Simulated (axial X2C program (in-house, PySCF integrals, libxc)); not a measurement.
# All-electron X2C curves of OsH

Aim: find the lowest determinant of OsH, scan the bond at several levels and fit the constants, once spin-free and once with spin–orbit coupling.

Program: an in-house X2C program for linear molecules on PySCF integrals. Level of theory: all-electron X2C, Os dyall-v3z, H dyall-v3z. These are calculated values, not measurements.

## Step 1: Input

Input file task.json:

```json
{
 "zs": [
  76,
  1
 ],
 "q": 0,
 "bas": [
  "dyall-v3z",
  "dyall-v3z"
 ],
 "levels": [
  "PBE0",
  "HF",
  "r2SCAN",
  "M06"
 ],
 "cc": false,
 "r0": 1.61,
 "npts": 10,
 "nst": 2,
 "ntry": 6
}
```

Keys: zs atomic numbers; q charge; bas basis sets; levels methods (HF also brings MP2); cc coupled cluster on or off; r0 starting distance in Å; npts points asked for on the curve; nst determinants followed; ntry starts of the search.

On the command line:

```
$ python so2c.py task.json out
```

Spin-free means the one-electron spin-free X2C Hamiltonian; two-component (2c) means X2C with spin–orbit coupling and atomic mean-field two-electron Coulomb and Gaunt terms. Basis: Os dyall-v3z contracted to [13s14p9d6f2g], H dyall-v3z contracted to [6s2p1d]; Gaussian nuclei, density fitting. Masses: Os 191.961 u, H 1.008 u.

Notation: σ, π±, δ± give the projection m of an orbital's angular momentum (0, ±1, ±2), α and β its spin, Λ and M_S the sums; ω is the projection of a spinor's total angular momentum and Ω the sum. Logs are in hartree.

The results follow Hamiltonian by Hamiltonian and level by level.

## Step 2: State search with PBE0

Determinants are compared with PBE0 at 1.610 Å.

Spin-free determinants:

```
ΔE (eV)             state                                             open shells
   0.00  M_S = 3/2, Λ = 0                      beyond closed shells: σα, δ+α, δ-α
   0.09  M_S = 3/2, Λ = 1           beyond closed shells: π+α, π+β, π-α, δ+α, δ-α
   0.26  M_S = 3/2, Λ = 2           beyond closed shells: π+α, π-α, δ+α, δ+β, δ-α
   0.50  M_S = 3/2, Λ = 3  beyond closed shells: σα, π+α, π+β, π-α, δ+α, δ+β, δ-α
   0.63  M_S = 3/2, Λ = 1  beyond closed shells: σα, π+α, π-α, π-β, δ+α, δ+β, δ-α
   0.94  M_S = 1/2, Λ = 1           beyond closed shells: π+α, π+β, π-β, δ+α, δ-α
   1.23  M_S = 3/2, Λ = 0                      beyond closed shells: σα, π+α, π-α
```

Two-component determinants:

```json
{"ΔE (eV)": "0.00", "state": "Ω = 5/2", "open shells": "excess of +ω over −ω: ω = 5/2"}
{"ΔE (eV)": "0.01", "state": "Ω = 7/2", "open shells": "excess of +ω over −ω: ω = -1/2, ω = 3/2, ω = 5/2"}
{"ΔE (eV)": "0.02", "state": "Ω = 3/2", "open shells": "excess of +ω over −ω: ω = 1/2, ω = -3/2, ω = 5/2"}
{"ΔE (eV)": "0.08", "state": "Ω = 9/2", "open shells": "excess of +ω over −ω: ω = 1/2, ω = 3/2, ω = 5/2"}
{"ΔE (eV)": "0.38", "state": "Ω = 1/2", "open shells": "excess of +ω over −ω: ω = -1/2, ω = -3/2, ω = 5/2"}
{"ΔE (eV)": "0.53", "state": "Ω = 3/2", "open shells": "excess of +ω over −ω: ω = 3/2"}
{"ΔE (eV)": "0.60", "state": "Ω = 5/2", "open shells": "excess of +ω over −ω: ω = 5/2"}
```

## Step 3: PBE0, spin-free

State followed: M_S = 3/2, Λ = 0 (beyond closed shells: σα, δ+α, δ-α). The scan is laid around 1.579 Å, a first estimate of the minimum, and this SCF restarts from the orbitals of the search.

The SCF at the reference distance of 1.579 Å:

```text
spin-free X2C-1e  PBE0
basis functions 177  fitting functions 976  grid points 5074
iter        total energy     max residual
   1     -17254.689814573     8.21e+00
   2     -17256.026896901     3.03e-02
   3     -17256.002920298     5.96e-02
   4     -17256.041155960     6.32e-03
   5     -17256.041822765     4.46e-04
   6     -17256.041825063     5.30e-04
   7     -17256.041831865     5.12e-05
   8     -17256.041831965     8.90e-06
   9     -17256.041831979     2.57e-06
  10     -17256.041831981     1.10e-06
converged
one-electron -23721.54487725  Coulomb 6785.08584946  exact exchange -84.93533573  xc functional -260.11768254  nuclear repulsion 25.47021408
```

Along the bond, energies from the lowest point:

```tsv
R (Å)	E (eV)	μ (D)	HOMO (eV)	LUMO (eV)	iterations
1.374	0.5526	-1.41	-5.30	-2.68	12
1.437	0.2395	-1.48	-5.31	-2.67	12
1.484	0.0994	-1.52	-5.32	-2.67	12
1.532	0.0237	-1.57	-5.33	-2.66	11
1.579	0.0000	-1.62	-5.34	-2.66	10
1.634	0.0250	-1.67	-5.35	-2.67	12
1.690	0.0943	-1.73	-5.37	-2.67	12
1.761	0.2321	-1.79	-5.39	-2.69	12
1.847	0.4516	-1.87	-5.42	-2.72	12
1.974	0.8285	-1.99	-5.46	-2.78	13
```

Dipoles are positive if H is the positive end.

Outer orbitals at the reference distance:

```csv
symmetry,occupied,ε (eV),atomic character
σα,yes,-9.36,"45% H s, 36% Os d, 14% Os s"
σβ,yes,-9.17,"52% H s, 24% Os d, 19% Os s"
δ+α,yes,-7.47,100% Os d
δ-α,yes,-7.47,100% Os d
σα,yes,-7.04,"53% Os s, 38% Os d, 7% H s"
π-α,yes,-6.39,"96% Os d, 3% H p"
π+α,yes,-6.39,"96% Os d, 3% H p"
π-β,yes,-5.34,"95% Os d, 4% H p"
π+β,yes,-5.34,"95% Os d, 4% H p"
σβ,no,-2.66,"58% Os s, 28% Os d, 9% Os p"
δ+β,no,-1.72,100% Os d
δ-β,no,-1.72,100% Os d
σα,no,-1.52,"66% Os p, 13% Os d, 10% Os s"
```

PBE0 fields in the half plane through the axis: z from -2.4 to 3.9 Å across, distance from the axis 0.15 to 2.25 Å upwards; Os lies at z = 0 and H at z = 1.579 Å; the ELF is damped to zero where the density is low.

log10 density (e/bohr³). Ten even steps from '0' (-5.65 ) to '9' (1.83 ):
```
1222333333333322211000
2233334444433332221100
2233444444444433322110
2334445555554443332211
2334555565555544432211
2344556666665554433221
2334567787766655443221
2334567898766665443221
```

ELF. Ten even steps from '0' (0.00 ) to '9' (1.00 ):
```
0000111101110000000000
0001233212221100000000
0012344323332221000000
0012444323333444310000
0002344433444667641000
0001245555445899873000
0000136535537999985000
0000025424428999996100
```

Re = 1.580 Å, ωe = 2246 cm⁻¹, ωexe = 35.2 cm⁻¹, Be = 6.734 cm⁻¹, De = 2.72 eV, μ = -1.62 D.

## Step 4: HF, spin-free

The SCF at the reference distance of 1.579 Å:

```text
spin-free X2C-1e  HF
basis functions 177  fitting functions 976  grid points 5074
iter        total energy     max residual
   1     -17250.730156628     1.16e+00
   2     -17250.767410882     2.11e-02
   3     -17250.768784294     2.30e-02
   4     -17250.770128787     3.04e-03
   5     -17250.770321911     1.75e-03
   6     -17250.770395727     8.92e-04
   7     -17250.770420770     4.23e-04
   8     -17250.770433234     2.41e-04
   9     -17250.770437255     6.52e-05
  10     -17250.770437869     2.98e-05
  11     -17250.770437957     1.13e-05
  12     -17250.770437965     1.84e-06
  13     -17250.770437966     6.73e-07
converged
one-electron -23724.04288640  Coulomb 6787.75874886  exact exchange -339.95651450  xc functional 0.00000000  nuclear repulsion 25.47021408
```

Re = 1.616 Å, ωe = 2112 cm⁻¹, ωexe = 34.4 cm⁻¹, Be = 6.44 cm⁻¹, De = 1.09 eV, μ = -2.45 D.

## Step 5: r2SCAN, spin-free

Output at 1.579 Å:

```text
spin-free X2C-1e  r2SCAN
basis functions 177  fitting functions 976  grid points 5074
iter        total energy     max residual
   1     -17256.353820480     2.80e-01
   2     -17256.357722865     1.02e-02
   3     -17256.357482821     1.32e-02
   4     -17256.357948306     6.58e-04
   5     -17256.357955118     4.87e-04
   6     -17256.357959841     1.07e-04
   7     -17256.357960240     8.31e-05
   8     -17256.357960545     1.73e-05
   9     -17256.357960563     5.27e-06
  10     -17256.357960565     1.33e-06
converged
one-electron -23720.88325537  Coulomb 6784.41740933  exact exchange 0.00000000  xc functional -345.36232859  nuclear repulsion 25.47021408
```

Re = 1.580 Å, ωe = 2261 cm⁻¹, ωexe = 35.6 cm⁻¹, Be = 6.74 cm⁻¹, De = 3.00 eV, μ = -1.48 D.

## Step 6: M06, spin-free

Output at 1.579 Å:

```text
spin-free X2C-1e  M06
basis functions 177  fitting functions 976  grid points 5074
iter        total energy     max residual
   1     -17256.504590623     5.52e-01
   2     -17256.514214041     7.34e-03
   3     -17256.514516471     7.38e-03
   4     -17256.514639168     8.37e-04
   5     -17256.514672120     5.71e-04
   6     -17256.514693735     3.79e-04
   7     -17256.514714447     3.57e-04
   8     -17256.514733018     4.14e-04
   9     -17256.514708340     4.80e-04
  10     -17256.514673875     5.39e-04
  11     -17256.514675977     4.70e-04
  12     -17256.514635448     6.83e-04
  13     -17256.514639108     5.80e-04
  14     -17256.514658183     4.54e-04
  15     -17256.514687516     3.67e-04
  16     -17256.514707949     3.71e-04
  17     -17256.514724944     4.10e-04
  18     -17256.514764223     4.92e-04
  19     -17256.514715862     6.22e-04
  20     -17256.514698895     5.93e-04
  21     -17256.514696941     5.50e-04
  22     -17256.514664920     7.00e-04
  23     -17256.514677006     5.55e-04
  24     -17256.514685764     5.12e-04
  25     -17256.514692655     4.99e-04
  26     -17256.514695179     5.08e-04
  27     -17256.514696522     5.14e-04
  28     -17256.514707824     4.77e-04
  29     -17256.514854430     9.44e-04
  30     -17256.514778110     8.33e-04
  31     -17256.514765001     7.26e-04
  32     -17256.514756559     6.79e-04
  33     -17256.514767482     6.89e-04
  34     -17256.514758917     7.19e-04
  35     -17256.514736705     7.01e-04
  36     -17256.514705785     6.95e-04
  37     -17256.514695977     6.48e-04
  38     -17256.514644870     8.59e-04
  39     -17256.514698080     4.62e-04
  40     -17256.514709621     4.87e-04
  41     -17256.514708794     5.28e-04
  42     -17256.514708160     5.28e-04
  43     -17256.514714443     5.07e-04
  44     -17256.514715053     5.19e-04
  45     -17256.514728607     4.94e-04
  46     -17256.514764331     5.43e-04
  47     -17256.514742256     6.22e-04
  48     -17256.514728786     5.96e-04
  49     -17256.514684970     6.77e-04
  50     -17256.514665364     6.68e-04
  51     -17256.514659309     6.47e-04
  52     -17256.514665590     5.79e-04
  53     -17256.514661825     6.15e-04
  54     -17256.514659814     6.09e-04
  55     -17256.514657779     6.17e-04
  56     -17256.514700372     4.19e-04
  57     -17256.514720952     4.08e-04
  58     -17256.514782693     6.19e-04
  59     -17256.514722935     6.40e-04
  60     -17256.514689504     6.45e-04
  61     -17256.514683837     5.83e-04
  62     -17256.514672261     6.06e-04
  63     -17256.514662492     6.29e-04
  64     -17256.514658840     6.26e-04
  65     -17256.514626464     8.27e-04
  66     -17256.514646703     6.30e-04
  67     -17256.514645881     6.47e-04
  68     -17256.514654895     5.86e-04
  69     -17256.514697864     3.94e-04
  70     -17256.514777374     6.50e-04
  71     -17256.514757090     6.03e-04
  72     -17256.514753096     5.91e-04
  73     -17256.514716213     6.10e-04
  74     -17256.514716358     5.09e-04
  75     -17256.514733173     4.52e-04
  76     -17256.514730033     5.01e-04
  77     -17256.514738305     4.69e-04
  78     -17256.514726498     5.17e-04
  79     -17256.514607711     1.06e-03
  80     -17256.514653555     6.13e-04
NOT converged
one-electron -23721.20884207  Coulomb 6784.78696372  exact exchange -91.74396407  xc functional -253.81902521  nuclear repulsion 25.47021408
```

No constants are quoted: the fit failed.

## Step 7: Correlated methods, spin-free

Correlated methods: 9 electrons correlated (frozen shells, counted by type: Os 5 s, 4 p, 2 d, 1 f; H none), 211 virtual spinors in MP2.

MP2: Re = 1.565 Å, ωe = 2321 cm⁻¹, Be = 6.867 cm⁻¹, De = 2.36 eV.

## Step 8: A higher determinant, spin-free

State: M_S = 3/2, Λ = 1 (beyond closed shells: π+α, π+β, π-α, δ+α, δ-α).

Output at the reference distance:

```text
spin-free X2C-1e  PBE0
basis functions 177  fitting functions 976  grid points 5074
iter        total energy     max residual
   1     -17254.669983805     8.25e+00
   2     -17256.023900605     2.96e-02
   3     -17256.001503329     5.83e-02
   4     -17256.038009810     6.41e-03
   5     -17256.038680473     3.73e-04
   6     -17256.038681692     4.75e-04
   7     -17256.038686824     6.92e-05
   8     -17256.038686982     1.80e-05
   9     -17256.038687028     6.85e-06
  10     -17256.038687038     2.62e-06
  11     -17256.038687039     7.39e-07
converged
one-electron -23717.89472298  Coulomb 6781.34334204  exact exchange -84.91124264  xc functional -260.04627754  nuclear repulsion 25.47021408
```

```tsv
R (Å)	E above the lowest PBE0 point (eV)
1.374	0.612
1.437	0.306
1.484	0.172
1.532	0.103
1.579	0.086
1.634	0.119
1.690	0.196
1.761	0.343
1.847	0.574
```

Re = 1.573 Å, ωe = 2288 cm⁻¹, ωexe = 35.9 cm⁻¹, Be = 6.798 cm⁻¹, μ = -1.23 D. Te = 0.09 eV.

(Continued in part 2 of 2.)

Cost: 13 timed runs behind this (inputs of 2 atoms) took 6.2 s to 1.7 min of wall time each (median 13 s), on one thread of Arm Neoverse N1. The hosts were shared with other jobs.
